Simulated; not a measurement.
# CsBa3H: from a guess to a relaxed structure, part 4 of 4

Where does this trial cell of CsBa3H go when cell and atoms are let free?

DFT PBE, scalar-relativistic, plane waves, PAW. Earlier steps stand in the parts before.

## Step 5: Relaxation repeated from the relaxed cell

Input file input.yaml:

```yaml
crystal:
  lattice:
    - [6.7082721845, 0.0, 0.0]
    - [0.0, 6.7082721845, 0.0]
    - [0.0, 0.0, 6.7082721845]
  atoms:
    - { symbol: Cs, position: [0.0, 0.0, 0.0] }
    - { symbol: Ba, position: [0.5, 0.0, 0.0] }
    - { symbol: Ba, position: [0.0, 0.5, 0.0] }
    - { symbol: Ba, position: [0.0, 0.0, 0.5] }
    - { symbol: H, position: [0.5, 0.5, 0.5] }
basis:
  ecutwfc: 420
kpoints:
  mp_grid: { grid: [6, 6, 6] }
hamiltonian:
  xc: pbe
scf:
  occupations: { method: gaussian, width: 0.1 }
output:
  forces: true
  stress: true
  eigenvalues: true
  write_density: true
  write_potential: true
  elf: true
  volumetric_format: npy
relax:
  adjacent_minimum: "off"
  f_tol: 0.01
  max_steps: 80
  cell: { stress_tol: 0.05 }
```

On the command line:

```
$ dft run input.yaml --threads 1 --pin off --max-ram 2048MiB --backend cpu --events-out ev --progress --plain --runs-dir out
```

Log:

```text
Warning: RAYON_NUM_THREADS=1 ignored (pool sized by the plan → 1); use --threads N
Engine: dft, aarch64-unknown-linux-gnu
Pseudopotentials: kind: paw
Pseudopotential: Cs, paw, valence charge 9, recommended cutoff 420 eV (normal), Cs.paw
Pseudopotential: Ba, paw, valence charge 10, recommended cutoff 420 eV (normal), Ba.paw
Pseudopotential: H, paw, valence charge 1, recommended cutoff 420 eV (normal), H.paw
Functional definition: PBE
  parameter kappa = 0.804
  parameter beta = 0.06672455060314922
  exchange = pbe_x(kappa = kappa, mu = beta*pi^2/3)
  correlation = pbe_c(beta = beta)
Crystal: 5 atoms, lattice volume = 301.878 Å³
Basis set: ecut = 420 eV, 5887 PW (Γ), exchange–correlation on 90×90×90 points (8 copies of the dense FFT grid, shifted against one another)
Bands: 25, of which v1, the nominal top of the filled ones, is band 20 counted from 1 (19 counted from 0)
Symmetry: 48 space group operations
Space group: Pm-3m (ITA 221), of the structure as read, at distance tolerance 6.7e-5 Å
k-points: 20 of 216
Non-local potential: Cs, projectors of the file, l = 0: 3, l = 1: 2, l = 2: 2, l = 3: 2
Non-local potential: Ba, projectors of the file, l = 0: 3, l = 1: 2, l = 2: 2, l = 3: 2
Non-local potential: H, projectors of the file, l = 0: 2, l = 1: 1
PAW form: soft (Blöchl's): semilocal exchange-correlation on the pseudo side does not see the compensation charge
PAW one-centre angular grid: Cs, 194 points (default); XC on 64 Gauss nodes
PAW one-centre angular grid: Ba, 194 points (default); XC on 64 Gauss nodes
PAW one-centre angular grid: H, 110 points (default); XC on 64 Gauss nodes
Initial density: superposition of atomic densities (neutral atoms: chi_scale 0, normalization atom), corrected by the library's trained network
Initial wavefunctions: pseudopotential atomic-orbital guess
Functional: x = pbe(κ = 0.804, μ = 0.2195149727645171), c = pbe(β = 0.06672455060314922)
SCF iter   1: F=—  HF=-23529.894524 eV  |F-HF|=—  |Δ(HF+E_count)|=         —  Δρ=4.31e-3  dr2=2.40e-1  ethr=1.77e-3  ⟨swp⟩=10.7  Hψ=3481  notcnv=0
preconditioner: auto → Kerker (q_TF=auto, 1.948 Å⁻¹)  [metal: Δε(μ)=0.034 eV  Ē_g=1.305 eV  σ=0.100 eV  W_gap=0.19  n_scr=32 (ndim 8)  ℏωp=6.0 eV  f_vac=0.000  D(μ)=8.57/eV (n_scr^D=56)]
SCF iter   2: F=—  HF=-23529.870619 eV  |F-HF|=—  |Δ(HF+E_count)|=   2.39e-2  Δρ=2.79e-3  dr2=1.15e-1  ethr=6.00e-4  ⟨swp⟩=1.4  Hψ=668  notcnv=0  defer=1
SCF iter   3: F=—  HF=-23529.848945 eV  |F-HF|=—  |Δ(HF+E_count)|=   2.17e-2  Δρ=8.94e-4  dr2=7.82e-3  ethr=2.87e-4  ⟨swp⟩=2.4  Hψ=643  notcnv=0  defer=2
SCF iter   4: F=—  HF=-23529.849013 eV  |F-HF|=—  |Δ(HF+E_count)|=   6.85e-5  Δρ=4.55e-4  dr2=1.33e-3  ethr=1.96e-5  ⟨swp⟩=2.1  Hψ=590  notcnv=0  defer=2
SCF iter   5: F=—  HF=-23529.849968 eV  |F-HF|=—  |Δ(HF+E_count)|=   9.55e-4  Δρ=1.33e-4  dr2=1.57e-4  ethr=3.32e-6  ⟨swp⟩=2.5  Hψ=711  notcnv=0  defer=2
SCF iter   6: F=—  HF=-23529.850089 eV  |F-HF|=—  |Δ(HF+E_count)|=   1.21e-4  Δρ=3.54e-5  dr2=8.13e-6  ethr=3.93e-7  ⟨swp⟩=2.9  Hψ=891  notcnv=0  defer=2
SCF iter   7: F=—  HF=-23529.850113 eV  |F-HF|=—  |Δ(HF+E_count)|=   2.41e-5  Δρ=7.69e-6  dr2=2.96e-7  ethr=2.03e-8  ⟨swp⟩=2.0  Hψ=833  notcnv=0  defer=2
SCF iter   8: F=-23529.850114 eV  HF=-23529.850114 eV  |F-HF|=1.62e-8  |Δ(HF+E_count)|=   5.02e-7  Δρ=1.78e-6  dr2=1.71e-8  ethr=2.50e-10  ⟨swp⟩=15.2  Hψ=4481  notcnv=0
SCF 1 converged in 8 iterations: F = -23529.850114 eV  dr2 = 1.71e-8
relax step   1: F+E_penalty+E_count = -23529.85011367 eV  Δ(F+E_penalty+E_count) = +0.000e0 eV  max|allowed force component| = 7.856e-30 eV/Å  Δτ_max = 0.0000 Å  P = +0.010 GPa  Ω = 301.878 Å³  (8 SCF iters, dr2 threshold 1.00e-7 eV, accepted)
Initial density: handed on by an earlier stage of this run
Initial wavefunctions: pseudopotential atomic-orbital guess (no wavefunctions were taken with the density)
iter 1 solved again at ethr=8.76e-8 eV; its pass at ethr=3.10e-3 eV (dr2=3.50e-5 eV) is discarded
SCF iter   1: F=—  HF=-23529.850089 eV  |F-HF|=—  |Δ(HF+E_count)|=         —  Δρ=2.01e-6  dr2=1.65e-8  ethr=8.76e-8  ⟨swp⟩=5.4  Hψ=5044  notcnv=0
preconditioner: auto → Kerker (q_TF=auto, 1.948 Å⁻¹)  [metal: Δε(μ)=0.015 eV  Ē_g=1.344 eV  σ=0.100 eV  W_gap=0.08  n_scr=32 (ndim 8)  ℏωp=6.0 eV  f_vac=0.000  D(μ)=9.58/eV (n_scr^D=80)]
SCF iter   2: F=—  HF=-23529.850114 eV  |F-HF|=—  |Δ(HF+E_count)|=   2.47e-5  Δρ=1.43e-6  dr2=9.56e-9  ethr=4.13e-11  ⟨swp⟩=3.5  Hψ=1316  notcnv=0
SCF iter   3: F=—  HF=-23529.850114 eV  |F-HF|=—  |Δ(HF+E_count)|=   1.03e-8  Δρ=8.01e-7  dr2=3.74e-9  ethr=2.39e-11  ⟨swp⟩=2.0  Hψ=565  notcnv=0
SCF iter   4: F=—  HF=-23529.850114 eV  |F-HF|=—  |Δ(HF+E_count)|=   4.02e-9  Δρ=2.37e-7  dr2=4.76e-10  ethr=9.34e-12  ⟨swp⟩=3.0  Hψ=901  notcnv=0
SCF iter   5: F=—  HF=-23529.850114 eV  |F-HF|=—  |Δ(HF+E_count)|=  1.27e-10  Δρ=1.47e-7  dr2=1.33e-10  ethr=1.19e-12  ⟨swp⟩=2.0  Hψ=573  notcnv=0
SCF iter   6: F=-23529.850114 eV  HF=-23529.850114 eV  |F-HF|=5.46e-11  |Δ(HF+E_count)|=  7.28e-12  Δρ=9.50e-8  dr2=3.08e-11  ethr=1.00e-12  ⟨swp⟩=7.5  Hψ=2504  notcnv=0
SCF 2 converged in 6 iterations: F = -23529.850114 eV  dr2 = 3.08e-11
relax step   2: F+E_penalty+E_count = -23529.85011367 eV  Δ(F+E_penalty+E_count) = -5.053e-9 eV  max|allowed force component| = 7.067e-30 eV/Å  Δτ_max = 0.0000 Å  P = +0.010 GPa  Ω = 301.878 Å³  stress off target by 9.74e-3 GPa  SCF on the basis re-selected at this cell (its energy is not comparable with the rows above)  (6 SCF iters)
basis re-selected at this cell: Δ(F+E_penalty+E_count) = -5.053e-9 eV, ΔP = +0.000 GPa vs the last step (what re-selecting the basis moved, of the pressure what is left beyond the Pulay correction that the steps carried, after the strain that the cell walked since its last selection, with what the two solves' SCF thresholds leave and, on support functions, any second-order correction that the steps lacked; it is no measure of the basis error at this ecutwfc). This SCF's stress stands 9.74e-3 GPa from its target on what of the cell is left free (relax.cell.stress_tol is 5.00e-2 GPa) and its largest allowed force component is 7.07e-30 eV/Å (relax.f_tol is 1.00e-2 eV/Å): within both
SCF converged after 6 iterations
Free energy (F): -23529.850114 eV
Harris-Foulkes:  -23529.850114 eV  (|F-HF|=5.46e-11)
Internal energy: -23529.802200 eV  (E = F + TS)
E sigma→0 (E₀):  -23529.826157 eV
Entropy (-TS):   -0.047914 eV (-9.583 meV/atom)
Fermi energy:    4.139110 eV
--- Per-component energies (eV) ---
  E_band       = -385.044356
  E_kinetic    = 659.608843
  E_local      = -2055.796491  (includes V_loc(G=0)·N_el)
  E_nonlocal   = 203.237718
  E_hartree    = 738.041646
  E_xc         = -683.191171
  E_vxc        = -539.868050  (∫ρ·V_xc dr)
  E_paw        = -20744.707082  (= ΣΔE_a)
  E_vpaw       = -128.308860  (= ΣTr[D̂ρ^β])
  E_aug_tail   = -0.000924  (compensation charges beyond the density's cutoff)
  E_ewald      = -1646.994739
  E_smearing   = -0.047914  (= −TS)
  E_closure    = 0.000000  (closes the sum)
  Σ components = -23529.850114   (vs F -23529.850114, Δ=0.00e0)
--- Forces (eV/Å), atoms counted from 1 ---
  atom   1  Cs    -0.00000000    -0.00000000    -0.00000000
  atom   2  Ba    -0.00000000    -0.00000000    -0.00000000
  atom   3  Ba     0.00000000     0.00000000     0.00000000
  atom   4  Ba     0.00000000    -0.00000000     0.00000000
  atom   5  H      0.00000000    -0.00000000    -0.00000000
  max |Σ_I F_I| component: 1.56e-29 eV/Å
--- Stress (GPa, compression-positive) ---
        0.009738       0.000000       0.000000
       -0.000000       0.009738       0.000000
        0.000000      -0.000000       0.009738
  P = ⅓ Tr σ = 0.0097 GPa (0.097 kbar)
--- Band table (eV; the first three rows and the last of 20) ---
  k-point 0: bands = ["-25.1200", "-25.0888", "-25.0888", "-19.3727", "-10.7319", "-10.7319", "-10.7319", "-10.2366", "-10.2366", "-10.2366", "-10.2303", "-10.2303", "-10.2303", "-5.8972", "-5.8972", "-5.8972", "2.0095", "3.3958", "3.3958", "3.3958", "3.8160", "4.2664", "4.2664", "5.0702", "5.0702"]
  k-point 1: bands = ["-25.1180", "-25.0902", "-25.0888", "-19.3785", "-10.7273", "-10.7273", "-10.6585", "-10.2394", "-10.2394", "-10.2371", "-10.2349", "-10.2321", "-10.2321", "-6.0515", "-5.9018", "-5.9018", "2.1210", "3.4146", "3.5172", "3.5172", "3.7558", "4.3486", "4.3717", "5.0864", "5.1849"]
  k-point 2: bands = ["-25.1131", "-25.0940", "-25.0888", "-19.3899", "-10.7179", "-10.7179", "-10.4925", "-10.2528", "-10.2477", "-10.2477", "-10.2381", "-10.2330", "-10.2330", "-6.3604", "-5.9109", "-5.9109", "2.4066", "3.4362", "3.4542", "3.8215", "3.8215", "4.6227", "4.6259", "5.1519", "5.1957"]
  k-point 19: bands = ["-25.0968", "-25.0968", "-25.0968", "-19.4415", "-10.3850", "-10.3850", "-10.3780", "-10.3293", "-10.3293", "-10.3293", "-10.1771", "-10.1771", "-10.1771", "-6.5659", "-6.5659", "-6.5659", "2.7995", "4.2731", "4.2731", "4.2731", "4.9686", "4.9686", "4.9686", "5.3759", "5.3759"]
--- Relaxed structure (1 steps of the walk, 1 accepted, 1 SCFs on fresh bases) ---
  F+E_penalty+E_count = -23529.85011367 eV   max|allowed force component| = 7.067e-30 eV/Å   (the final SCF, on the basis selected at the relaxed cell)
  cell:  # Å, volume = 301.8784 Å³
    - [6.7082721845, 0.0, 0.0]
    - [0.0, 6.7082721845, 0.0]
    - [0.0, 0.0, 6.7082721845]
  atoms:
    - { symbol: Cs, position: [0.0, 0.0, 0.0] }
    - { symbol: Ba, position: [0.5, 0.0, 0.0] }
    - { symbol: Ba, position: [0.0, 0.5, 0.0] }
    - { symbol: Ba, position: [0.0, 0.0, 0.5] }
    - { symbol: H, position: [0.5, 0.5, 0.5] }
```

Wall time 22 s (1 thread of Arm Neoverse V2, shared host); peak memory 0.52 GiB.

Relaxation path:

| step | E - E(step 1) (eV/cell) | largest force component (eV/Å) | pressure (GPa) | volume (Å³) |
| --- | --- | --- | --- | --- |
| 1 | 0.0000 | 0.0000 | 0.01 | 301.88 |
| 2 | 0.0000 | 0.0000 | 0.01 | 301.88 |

Step 1 is the start. Step 2 repeats the geometry before it on a plane-wave basis chosen anew for that cell, so its energy need not be comparable with the rows above.

|  | before | after | change |
| --- | --- | --- | --- |
| a (Å) | 6.708 | 6.708 | 0.0 % |
| b (Å) | 6.708 | 6.708 | 0.0 % |
| c (Å) | 6.708 | 6.708 | 0.0 % |
| volume (Å³/atom) | 60.38 | 60.38 | 0.0 % |
| shortest distance (Å) | 3.354 | 3.354 | 0.0 % |
| space group (0.01 Å) | Pm-3m | Pm-3m | same |

Forces and stress were held to the start's 48 operations: a distortion of lower symmetry was not tested.

Density in a lattice plane of the grid's cell (edges 6.71 and 6.71 Å, at 0.000 of the third edge), which holds Cs and Ba.

Values in e/Å³, 12 rows by 12 columns:
```
 0.99  1.06  0.35  0.10  0.33  1.25  1.28  1.25  0.33  0.10  0.35  1.06
 0.53  0.35  0.13  0.07  0.11  0.32  0.51  0.32  0.11  0.07  0.13  0.35
 0.12  0.10  0.07  0.05  0.04  0.04  0.05  0.04  0.04  0.05  0.07  0.10
 0.52  0.33  0.11  0.04  0.02  0.01  0.01  0.01  0.02  0.04  0.11  0.33
 1.27  1.25  0.32  0.04  0.01  0.01  0.01  0.01  0.01  0.04  0.32  1.25
 0.20  1.28  0.51  0.05  0.01  0.01  0.01  0.01  0.01  0.05  0.51  1.28
 1.27  1.25  0.32  0.04  0.01  0.01  0.01  0.01  0.01  0.04  0.32  1.25
 0.52  0.33  0.11  0.04  0.02  0.01  0.01  0.01  0.02  0.04  0.11  0.33
 0.12  0.10  0.07  0.05  0.04  0.04  0.05  0.04  0.04  0.05  0.07  0.10
 0.53  0.35  0.13  0.07  0.11  0.32  0.51  0.32  0.11  0.07  0.13  0.35
 0.99  1.06  0.35  0.10  0.33  1.25  1.28  1.25  0.33  0.10  0.35  1.06
-0.05  0.99  0.53  0.12  0.52  1.27  0.20  1.27  0.52  0.12  0.53  0.99
```
Columns run along the first of these edges and rows up along the second, over one cell in 12 and 12 even steps from the bottom left corner. Atoms in the plane (fractional): Cs at (0.00, 0.00), Ba at (0.50, 0.00), Ba at (0.00, 0.50).

ELF in the same plane.

Values, 12 rows by 12 columns:
```
0.58 0.84 0.64 0.07 0.53 0.86 0.61 0.86 0.53 0.07 0.64 0.84
0.74 0.64 0.30 0.15 0.23 0.64 0.77 0.64 0.23 0.15 0.30 0.64
0.06 0.07 0.15 0.29 0.18 0.08 0.09 0.08 0.18 0.29 0.15 0.07
0.64 0.53 0.23 0.18 0.21 0.06 0.02 0.06 0.21 0.18 0.23 0.53
0.59 0.86 0.64 0.08 0.06 0.07 0.05 0.07 0.06 0.08 0.64 0.86
0.04 0.61 0.77 0.09 0.02 0.05 0.05 0.05 0.02 0.09 0.77 0.61
0.59 0.86 0.64 0.08 0.06 0.07 0.05 0.07 0.06 0.08 0.64 0.86
0.64 0.53 0.23 0.18 0.21 0.06 0.02 0.06 0.21 0.18 0.23 0.53
0.06 0.07 0.15 0.29 0.18 0.08 0.09 0.08 0.18 0.29 0.15 0.07
0.74 0.64 0.30 0.15 0.23 0.64 0.77 0.64 0.23 0.15 0.30 0.64
0.58 0.84 0.64 0.07 0.53 0.86 0.61 0.86 0.53 0.07 0.64 0.84
0.04 0.58 0.74 0.06 0.64 0.59 0.04 0.59 0.64 0.06 0.74 0.58
```
Columns run along the first of these edges and rows up along the second, over one cell in 12 and 12 even steps from the bottom left corner. Atoms in the plane (fractional): Cs at (0.00, 0.00), Ba at (0.50, 0.00), Ba at (0.00, 0.50).

Both are smooth fields of the valence electrons: close to the nuclei they are not physical.

Outside the cores ELF peaks at 1.00 at H; 0.56 between the atoms, 2.7 Å from Cs.

## Step 6: What came out

This closing draws on all 4 parts. Changes of volume or cell count from the first structure of part 1.

| quantity | value |
| --- | --- |
| symmetry at the end (tolerance 0.05 Å) | space group Pm-3m (No. 221) |
| conventional cell | a = 6.708 Å, b = 6.708 Å, c = 6.708 Å, α = 90.00°, β = 90.00°, γ = 90.00° |
| volume | 60.38 Å³/atom |
| energy over the elements (uncorrected; H, N, O, F and Cl as molecules) | +1.09 eV/atom |
| gap on the mesh | none (metal) |

What this shows: The space group Pm-3m (No. 221) is kept, and the volume per atom grows by 91.2 % from the first guess. The formation energy is positive, so the separate elements lie lower. No finished test with a distortion of lower symmetry is shown, so the end may be a saddle point.
